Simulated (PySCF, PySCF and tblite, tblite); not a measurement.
# C₅H₁₂GeS: telling isomers apart by computed NMR

Aim: see whether computed shieldings tell isomers of C₅H₁₂GeS apart.

Programs: PySCF 2.14.0 with density-fitted response routines of our own, and tblite 0.8.0. All values are computed, except where a source is named. Atoms count from 0 throughout.

### 1 The molecule as given

19 atoms, charge 0, multiplicity 1; geometry from: UFF geometry. This is the first candidate.

Bonds of the start (Å): C1–C2 1.52, C1–H10 1.10, C1–S6 1.83, C2–C3 1.53, C2–H11 1.12, C2–H12 1.11, C3–C4 1.53, C3–H13 1.12, C3–H14 1.12, C4–C5 1.53, C4–H15 1.11, C4–H16 1.12, C5–H17 1.12, C5–H18 1.10, C5–S6 1.83, Ge0–C1 1.98, Ge0–H7 1.55, Ge0–H8 1.55, Ge0–H9 1.54.

### 2 GFN2-xTB relaxation, isomer A, conformer 1

What the job is given:

```
{"job": {"xc": "GFN2-xTB", "basis": "xTB", "kind": "relax"}, "charge": 0, "multiplicity": 1}
Ge     2.098000    -0.460900     0.910900
C      1.175800     0.352600    -0.634600
C      0.142800     1.392100    -0.214200
C     -1.084900     0.808700     0.492000
C     -1.813900    -0.230200    -0.357700
C     -0.923500    -1.424900    -0.685900
S      0.491700    -0.930900    -1.739600
H      1.110300    -1.197200     1.851700
H      2.798000     0.656700     1.723300
H      3.150400    -1.462000     0.405000
H      1.967000     0.873100    -1.203000
H     -0.213900     1.930700    -1.126300
H      0.605900     2.149500     0.456900
H     -0.776200     0.341300     1.462500
H     -1.793500     1.634400     0.740900
H     -2.711200    -0.587000     0.198100
H     -2.160500     0.247900    -1.305900
H     -0.557700    -1.908100     0.250100
H     -1.514400    -2.176700    -1.231700
```

Command:

```bash
OMP_NUM_THREADS=1 python ens_run.py task.json out
```

The driver reads the study from task.json and runs its stages one after another.

Log:

```text
step      E/eV     max force
  0    -598.29667    0.874
  1    -598.37308    0.555
  2    -598.42195    0.401
  3    -598.43793    0.218
  4    -598.44669    0.200
  5    -598.45115    0.150
  6    -598.45465    0.132
  7    -598.45686    0.128
  8    -598.45903    0.103
  9    -598.46060    0.084
 10    -598.46180    0.071
 11    -598.46276    0.082
 12    -598.46366    0.076
 13    -598.46442    0.072
 14    -598.46500    0.055
 15    -598.46550    0.057
 16    -598.46601    0.059
 17    -598.46650    0.058
 18    -598.46692    0.056
 19    -598.46726    0.040
 20    -598.46756    0.045
 21    -598.46781    0.035
 22    -598.46781    0.035
 23    -598.46793    0.027
 24    -598.46812    0.024
 25    -598.46820    0.025
 26    -598.46837    0.027
 27    -598.46848    0.023
 28    -598.46856    0.018
 29    -598.46863    0.017
 30    -598.46870    0.021
 31    -598.46878    0.022
 32    -598.46887    0.021
 33    -598.46895    0.026
 34    -598.46903    0.022
 35    -598.46913    0.024
 36    -598.46923    0.030
 37    -598.46933    0.029
 38    -598.46943    0.023
 39    -598.46954    0.023
 40    -598.46965    0.021
 41    -598.46976    0.030
 42    -598.46987    0.033
 43    -598.46999    0.027
 44    -598.47010    0.026
 45    -598.47019    0.027
 46    -598.47024    0.019
 47    -598.47029    0.017
 48    -598.47035    0.017
 49    -598.47043    0.024
 50    -598.47055    0.034
 51    -598.47073    0.048
 52    -598.47100    0.053
 53    -598.47133    0.042
 54    -598.47167    0.046
 55    -598.47201    0.040
 56    -598.47237    0.050
 57    -598.47278    0.050
 58    -598.47314    0.044
 59    -598.47344    0.048
 60    -598.47374    0.055
 61    -598.47405    0.054
 62    -598.47430    0.048
 63    -598.47457    0.046
 64    -598.47482    0.030
 65    -598.47511    0.033
 66    -598.47530    0.035
 67    -598.47553    0.038
 68    -598.47566    0.036
 69    -598.47578    0.028
 70    -598.47590    0.035
 71    -598.47600    0.029
 72    -598.47609    0.019
 73    -598.47616    0.022
 74    -598.47627    0.021
 75    -598.47635    0.021
 76    -598.47641    0.020
 77    -598.47647    0.020
 78    -598.47656    0.027
 79    -598.47667    0.026
 80    -598.47678    0.024
 81    -598.47685    0.020
 82    -598.47691    0.019
 83    -598.47699    0.024
 84    -598.47708    0.027
 85    -598.47717    0.022
 86    -598.47723    0.018
 87    -598.47727    0.018
 88    -598.47732    0.016
 89    -598.47736    0.013
 90    -598.47738    0.009
 91    -598.47738    0.007
 92    -598.47739    0.006
 93    -598.47740    0.005
 94    -598.47740    0.003
```

Gain 0.181 eV; displacement 0.22 Å root mean square.

GFN2-xTB relaxation, isomer A, conformer 2:

What the job is given:

```
{"job": {"xc": "GFN2-xTB", "basis": "xTB", "kind": "relax"}, "charge": 0, "multiplicity": 1}
Ge     2.859200    -0.146000     0.047100
C      0.930900    -0.068100     0.393900
C      0.182100    -0.813400    -0.699300
C     -1.328400    -0.878000    -0.406800
C     -1.961300     0.503700    -0.271300
C     -1.329900     1.316600     0.848100
S      0.426700     1.681700     0.480900
H      3.316700    -1.617700     0.004100
H      3.615900     0.597500     1.176400
H      3.141000     0.535000    -1.309300
H      0.750600    -0.562100     1.383900
H      0.560400    -1.849900    -0.787700
H      0.327300    -0.299900    -1.669000
H     -1.827900    -1.439200    -1.222500
H     -1.496200    -1.447900     0.543900
H     -1.859300     1.054500    -1.228600
H     -3.044200     0.391100    -0.066600
H     -1.867000     2.275900     0.953400
H     -1.406500     0.775300     1.821900
```

Log:

```text
step      E/eV     max force
  0    -598.27713    0.882
  1    -598.35488    0.557
  2    -598.40335    0.366
  3    -598.41522    0.242
  4    -598.42129    0.188
  5    -598.42421    0.138
  6    -598.42726    0.160
  7    -598.42895    0.117
  8    -598.43034    0.077
  9    -598.43129    0.061
 10    -598.43201    0.059
 11    -598.43250    0.064
 12    -598.43288    0.049
 13    -598.43319    0.035
 14    -598.43319    0.035
 15    -598.43333    0.027
 16    -598.43357    0.029
 17    -598.43367    0.028
 18    -598.43384    0.035
 19    -598.43401    0.036
 20    -598.43421    0.038
 21    -598.43438    0.034
 22    -598.43453    0.031
 23    -598.43467    0.026
 24    -598.43482    0.031
 25    -598.43497    0.034
 26    -598.43513    0.031
 27    -598.43528    0.031
 28    -598.43541    0.023
 29    -598.43550    0.018
 30    -598.43554    0.017
 31    -598.43558    0.017
 32    -598.43563    0.018
 33    -598.43570    0.020
 34    -598.43577    0.021
 35    -598.43582    0.014
 36    -598.43586    0.016
 37    -598.43590    0.013
 38    -598.43593    0.013
 39    -598.43595    0.011
 40    -598.43596    0.009
 41    -598.43597    0.008
 42    -598.43598    0.008
 43    -598.43599    0.008
 44    -598.43600    0.008
 45    -598.43601    0.010
 46    -598.43602    0.009
 47    -598.43604    0.009
 48    -598.43605    0.009
 49    -598.43606    0.007
 50    -598.43607    0.008
 51    -598.43608    0.008
 52    -598.43609    0.008
 53    -598.43611    0.008
 54    -598.43612    0.008
 55    -598.43613    0.009
 56    -598.43613    0.007
 57    -598.43615    0.009
 58    -598.43616    0.007
 59    -598.43616    0.006
 60    -598.43617    0.007
 61    -598.43618    0.009
 62    -598.43619    0.010
 63    -598.43619    0.005
 64    -598.43620    0.004
 65    -598.43620    0.005
 66    -598.43621    0.007
 67    -598.43621    0.007
 68    -598.43621    0.005
 69    -598.43622    0.005
 70    -598.43622    0.005
 71    -598.43622    0.005
 72    -598.43622    0.003
```

Gain 0.159 eV; displacement 0.05 Å root mean square.

### 3 Shieldings, isomer A, conformer 1: PBE0/pcSseg-1

What the job is given:

```
{"job": {"xc": "PBE0", "basis": "pcSseg-1", "kind": "nmr", "pop": true}, "charge": 0, "multiplicity": 1}
Ge     2.083880    -0.486525     0.939190
C      1.166224     0.329314    -0.626441
C      0.138310     1.397830    -0.298620
C     -1.038646     0.842326     0.494950
C     -1.827060    -0.184558    -0.313082
C     -0.981532    -1.401345    -0.646395
S      0.439809    -0.963445    -1.689543
H      1.326354    -1.600853     1.587658
H      2.336118     0.546937     1.995765
H      3.391089    -1.054135     0.499819
H      1.944567     0.764658    -1.260061
H     -0.227985     1.846694    -1.226837
H      0.633059     2.182427     0.284080
H     -0.660710     0.374252     1.412239
H     -1.699599     1.661981     0.784006
H     -2.700367    -0.511156     0.257870
H     -2.180295     0.274233    -1.239780
H     -0.606819    -1.877488     0.262430
H     -1.546201    -2.131897    -1.224710
```

Log:

```text
coarse grid: 69296 points
cycle   1  E = -2671.9746603190  dE =  3.771e-02  |g| = 8.782e-01  |ddm| = 4.011e+00
cycle   2  E = -2671.9585879911  dE =  1.607e-02  |g| = 8.734e-01  |ddm| = 9.719e-01
cycle   3  E = -2672.0364365296  dE = -7.785e-02  |g| = 9.982e-02  |ddm| = 6.049e-01
cycle   4  E = -2672.0379545248  dE = -1.518e-03  |g| = 4.227e-02  |ddm| = 1.419e-01
cycle   5  E = -2672.0383791099  dE = -4.246e-04  |g| = 7.937e-03  |ddm| = 4.999e-02
cycle   6  E = -2672.0383940894  dE = -1.498e-05  |g| = 1.728e-03  |ddm| = 1.092e-02
cycle   7  E = -2672.0383947535  dE = -6.641e-07  |g| = 7.374e-04  |ddm| = 2.967e-03
final grid: 145288 points
cycle   8  E = -2672.0384334538  dE = -2.361e-08  |g| = 1.052e-03  |ddm| = 3.417e-03
cycle   9  E = -2672.0384331310  dE =  3.228e-07  |g| = 1.535e-03  |ddm| = 2.482e-03
cycle  10  E = -2672.0384337305  dE = -5.995e-07  |g| = 7.282e-05  |ddm| = 1.531e-03
cycle  11  E = -2672.0384337318  dE = -1.266e-09  |g| = 1.670e-05  |ddm| = 8.984e-05
cycle  12  E = -2672.0384337319  dE = -6.366e-11  |g| = 5.507e-06  |ddm| = 2.472e-05
converged SCF energy = -2672.0384337319

GIAO shielding tensors (ppm)
atom      isotropic    diamagn.    paramagn.     s11        s22        s33       span
  0 Ge    1580.140    2755.015   -1174.875   1487.053   1563.166   1690.200    203.147
  1 C      154.645     250.167     -95.522    143.903    158.512    161.521     17.618
  2 C      150.575     245.733     -95.158    133.070    152.768    165.886     32.816
  3 C      158.218     247.397     -89.179    152.410    157.248    164.997     12.586
  4 C      154.537     246.944     -92.408    143.283    154.788    165.539     22.256
  5 C      154.123     249.287     -95.164    147.627    151.414    163.328     15.701
  6 S      492.329    1055.648    -563.319    395.728    479.718    601.541    205.812
  7 H       27.682      28.969      -1.287     20.352     24.992     37.701     17.349
  8 H       28.078      29.110      -1.032     20.708     23.194     40.333     19.625
  9 H       28.210      29.042      -0.832     21.402     22.690     40.537     19.134
 10 H       29.080      31.384      -2.304     24.888     26.615     35.736     10.848
 11 H       29.693      30.250      -0.558     25.911     27.407     35.760      9.849
 12 H       29.582      30.541      -0.959     24.702     27.864     36.181     11.479
 13 H       30.357      31.137      -0.781     26.449     30.715     33.907      7.458
 14 H       29.962      29.930       0.032     24.803     27.568     37.516     12.713
 15 H       29.730      29.228       0.502     24.919     27.192     37.079     12.160
 16 H       30.133      29.914       0.219     26.805     27.645     35.949      9.144
 17 H       28.602      30.498      -1.896     24.204     28.149     33.453      9.249
 18 H       29.390      29.474      -0.084     23.906     26.877     37.386     13.479
```

Wall time 42 s (1 thread of AMD EPYC 7B13, shared host); peak memory 1 GiB.

This run: HOMO -6.23 eV, LUMO 0.88 eV; dipole 1.73 D.

Orbitals, density, ELF and potential are computed afterwards from the orbital file.

Frontier orbitals at PBE0/pcSseg-1, with the share of their density that lies nearest to each atom:

```
orbital  energy (eV)                     lies on
   HOMO        -6.23                     S6 71 %
   LUMO         0.88  S6 25 %; C1 13 %; H10 12 %
```

ELF in a plane through or near 5 of the atoms.

Ten even steps from '0' (0.00) to '9' (1.00):
```
0000000000000000000000000000
0000000000000000000000000000
0000000000000000000000000000
0000000000000000045300000000
0000012100000001599950000000
0000588510000023799950000000
0006999951001154289600000000
0008999962101264354100000000
0007999921342245785210000000
0002688422786301457983000000
0000122235875510269997100000
0000000012458754127996000000
0000000000136336101341000000
0000000000168345100000000000
0000000000699843000000000000
0000000000699710000000000000
0000000000145200000000000000
0000000000000000000000000000
0000000000000000000000000000
0000000000000000000000000000
```
The map spans 12.0 Å across and 9.5 Å up, centred on the molecule. Atoms in the plane (x, y in Å): C2 (-0.1, -1.4), C5 (1.1, 1.4), H9 (-3.4, 1.1), H16 (2.4, -0.3), H18 (1.8, 2.2).

On the surface of density 0.002 e/bohr³ the electrostatic potential runs from -1.06 V near S6 to 0.82 V near H10.

### 4 Shieldings, isomer A, conformer 2: PBE0/pcSseg-1

What the job is given:

```
{"job": {"xc": "PBE0", "basis": "pcSseg-1", "kind": "nmr", "pop": false}, "charge": 0, "multiplicity": 1}
Ge     2.880996    -0.118065     0.044265
C      0.932965    -0.125547     0.403675
C      0.147384    -0.829174    -0.689751
C     -1.348746    -0.888375    -0.387408
C     -1.965578     0.505861    -0.287974
C     -1.351947     1.310967     0.844989
S      0.417769     1.615122     0.546026
H      3.380008    -1.528117    -0.040671
H      3.629567     0.589307     1.121148
H      3.163986     0.549518    -1.257871
H      0.730003    -0.591686     1.372838
H      0.536929    -1.847463    -0.800396
H      0.307068    -0.305363    -1.636818
H     -1.852949    -1.449885    -1.177108
H     -1.506924    -1.421198     0.554869
H     -1.814063     1.040685    -1.228576
H     -3.041978     0.418717    -0.117126
H     -1.810524     2.295399     0.929072
H     -1.443769     0.788547     1.799356
```

Log:

```text
coarse grid: 69296 points
cycle   1  E = -2671.9741151318  dE =  3.259e-02  |g| = 8.814e-01  |ddm| = 4.023e+00
cycle   2  E = -2671.9564093975  dE =  1.771e-02  |g| = 8.822e-01  |ddm| = 9.805e-01
cycle   3  E = -2672.0366537540  dE = -8.024e-02  |g| = 1.061e-01  |ddm| = 6.072e-01
cycle   4  E = -2672.0384896256  dE = -1.836e-03  |g| = 4.580e-02  |ddm| = 1.550e-01
cycle   5  E = -2672.0389877932  dE = -4.982e-04  |g| = 7.806e-03  |ddm| = 5.449e-02
cycle   6  E = -2672.0390019024  dE = -1.411e-05  |g| = 1.970e-03  |ddm| = 9.895e-03
cycle   7  E = -2672.0390027304  dE = -8.280e-07  |g| = 8.472e-04  |ddm| = 2.735e-03
final grid: 145288 points
cycle   8  E = -2672.0391038889  dE =  4.420e-08  |g| = 1.180e-03  |ddm| = 3.397e-03
cycle   9  E = -2672.0391034481  dE =  4.408e-07  |g| = 1.752e-03  |ddm| = 2.800e-03
cycle  10  E = -2672.0391042465  dE = -7.984e-07  |g| = 8.770e-05  |ddm| = 1.729e-03
cycle  11  E = -2672.0391042484  dE = -1.849e-09  |g| = 1.974e-05  |ddm| = 9.537e-05
cycle  12  E = -2672.0391042485  dE = -9.095e-11  |g| = 4.790e-06  |ddm| = 2.930e-05
converged SCF energy = -2672.0391042485

GIAO shielding tensors (ppm)
atom      isotropic    diamagn.    paramagn.     s11        s22        s33       span
  0 Ge    1549.289    2753.997   -1204.708   1470.223   1485.204   1692.440    222.218
  1 C      152.846     251.869     -99.023    148.351    151.415    158.772     10.422
  2 C      150.769     247.508     -96.739    136.508    156.990    158.808     22.300
  3 C      154.293     246.135     -91.842    146.626    155.233    161.019     14.393
  4 C      154.897     246.869     -91.972    141.774    156.030    166.887     25.113
  5 C      147.959     250.056    -102.098    140.464    147.101    156.311     15.847
  6 S      477.959    1056.544    -578.585    338.162    467.005    628.711    290.549
  7 H       28.186      28.551      -0.365     21.315     23.138     40.106     18.791
  8 H       28.200      28.562      -0.362     21.038     23.333     40.230     19.192
  9 H       28.349      28.674      -0.325     21.477     24.174     39.396     17.919
 10 H       29.244      32.368      -3.124     26.093     27.848     33.790      7.697
 11 H       29.680      31.462      -1.783     23.310     29.940     35.789     12.479
 12 H       30.068      31.417      -1.349     25.890     30.393     33.921      8.031
 13 H       29.813      29.697       0.116     24.677     27.733     37.028     12.352
 14 H       30.458      31.007      -0.549     26.930     28.586     35.860      8.930
 15 H       30.026      29.955       0.072     27.255     27.571     35.254      7.999
 16 H       29.758      28.772       0.986     24.739     27.313     37.223     12.484
 17 H       29.221      29.725      -0.504     23.810     26.871     36.982     13.171
 18 H       29.039      30.659      -1.620     24.175     27.813     35.129     10.954
```

Wall time 30 s (1 thread of AMD EPYC 7B13, shared host); peak memory 1.1 GiB.

In short: HOMO -6.33 eV, LUMO 0.79 eV; dipole 2.06 D.

### 5 Boltzmann average, isomer A: properties at PBE0/pcSseg-1

What the job is given:

```
{"job": {"study": "conf", "smiles": "[GeH3][C@@H]1CCCCS1", "search": {"seed": 2945, "n_embed": 60, "ff_keep": 14, "window": 2.5, "nmax": 4, "temps": [250, 298.15, 350], "t_ref": 298.15, "order": 0.0005}, "level": {"nmr": {"xc": "PBE0", "basis": "pcSseg-1"}}, "kind": "conf"}, "charge": 0, "multiplicity": 1}
Ge     2.880996    -0.118065     0.044265
C      0.932965    -0.125547     0.403675
C      0.147384    -0.829174    -0.689751
C     -1.348746    -0.888375    -0.387408
C     -1.965578     0.505861    -0.287974
C     -1.351947     1.310967     0.844989
S      0.417769     1.615122     0.546026
H      3.380008    -1.528117    -0.040671
H      3.629567     0.589307     1.121148
H      3.163986     0.549518    -1.257871
H      0.730003    -0.591686     1.372838
H      0.536929    -1.847463    -0.800396
H      0.307068    -0.305363    -1.636818
H     -1.852949    -1.449885    -1.177108
H     -1.506924    -1.421198     0.554869
H     -1.814063     1.040685    -1.228576
H     -3.041978     0.418717    -0.117126
H     -1.810524     2.295399     0.929072
H     -1.443769     0.788547     1.799356
```

Log:

```text
conformer  sym    E(xTB)   E(DFT)   G(298.15 K)  weight  dipole/D
    1     C1      0.000    0.000    0.009   0.4964    1.728
    2     C1      0.949    0.191    0.000   0.5036    2.061

mean shielding (ppm) by class
class atoms           250 K   298.15 K      350 K
  0 Ge 0           1565.122   1564.603   1564.196
  1 C  1             153.77    153.739    153.716
  2 C  2            150.669    150.672    150.675
  3 C  3            156.307    156.241     156.19
  4 C  4            154.712    154.718    154.723
  5 C  5            151.122    151.018    150.937
  6 S  6            485.334    485.092    484.903
  7 H  7,8,9         28.114     28.119     28.122
  8 H  10            29.159     29.162     29.164
  9 H  11            29.686     29.686     29.686
 10 H  12            29.819     29.827     29.833
 11 H  13            30.092     30.083     30.076
 12 H  14            30.204     30.212     30.219
 13 H  15            29.874     29.879     29.883
 14 H  16             29.95     29.944     29.939
 15 H  17            28.903     28.914     28.922
 16 H  18            29.219     29.213     29.209
```

The search (ETKDG and KDG, UFF, GFN2-xTB) embedded 60 structures, kept 6 distinct ones after the force field and 2 after xTB; 2 were carried on (window 2.5 kcal/mol at the search's own energies). Energies: PBE0/pcSseg-1 with D3(BJ).

The conformers at 298 K:

```
no.  group  mirror pair  ΔE xTB  ΔE DFT    ΔG  weight (%)  μ (D)     A, B, C (GHz)
  1     C1           no    0.00    0.00  0.01        49.6   1.73  2.22, 1.03, 0.89
  2     C1           no    0.95    0.19  0.00        50.4   2.06  3.06, 0.81, 0.68
```

Energies in kcal/mol. ΔG holds xTB vibrations and rotation, symmetry numbers and mirror pairs.

Weights (%) by temperature:

```
no.  250 K  298 K  350 K
  2   48.7   50.4   51.7
  1   51.3   49.6   48.3
```

How the weights hang on the way they are made:

```
                                  scheme    2   1  mean μ (D)
                         DFT free energy   50  50        1.90
            DFT energy, symmetry counted   42  58        1.87
                        DFT energy alone   42  58        1.87
            xTB energy, symmetry counted   17  83        1.78
                         xTB free energy   22  78        1.80
                   lowest conformer only  100   0        2.06
                           equal weights   50  50        1.89
conformers found from three starts alone  100   0        2.06
```

Shifts against references run at the same level (33S CS2 504, 1H TMS 31.72, 73Ge GeMe4 1331, 13C TMS 186.9 ppm of shielding), by class of atoms, at 298 K:

```
     atoms                               environment  no. 2  no. 1  average
        C2                         sp3 CH2 in a ring   36.2   36.4     36.3
        C5                       sp3 CH2 bonded to S   39.0   32.8     35.9
        C1                 sp3 CH bonded to Ge and S   34.1   32.3     33.2
        C4                         sp3 CH2 in a ring   32.0   32.4     32.2
        C3                         sp3 CH2 in a ring   32.6   28.7     30.7
H7, H8, H9       hydrogen on a germanium bonded to C   3.47   3.73     3.60
       H17        hydrogen on an sp3 CH2 bonded to S   2.50   3.11     2.80
       H10  hydrogen on an sp3 CH bonded to Ge and S   2.47   2.64     2.55
       H18        hydrogen on an sp3 CH2 bonded to S   2.68   2.33     2.50
       H11          hydrogen on an sp3 CH2 in a ring   2.04   2.02     2.03
       H12          hydrogen on an sp3 CH2 in a ring   1.65   2.13     1.89
       H15          hydrogen on an sp3 CH2 in a ring   1.69   1.99     1.84
       H16          hydrogen on an sp3 CH2 in a ring   1.96   1.58     1.77
       H13          hydrogen on an sp3 CH2 in a ring   1.90   1.36     1.63
       H14          hydrogen on an sp3 CH2 in a ring   1.26   1.75     1.50
       Ge0                germanium bonded to C, 3 H   -218   -249     -234
        S6                            sulfide sulfur     26     11       19
```

Effective distances for nuclear Overhauser effects, ⟨r⁻⁶⟩^(−1/6) as a mean over all pairs of two classes, so longer than the nearest pair where a class holds remote atoms (Å): H11···H12 1.77; H13···H14 1.77; H15···H16 1.77; H17···H18 1.78; H10···H11 2.47; H11···H14 2.49; H12···H13 2.49; H14···H16 2.49.

(Continued in part 2 of 4.)
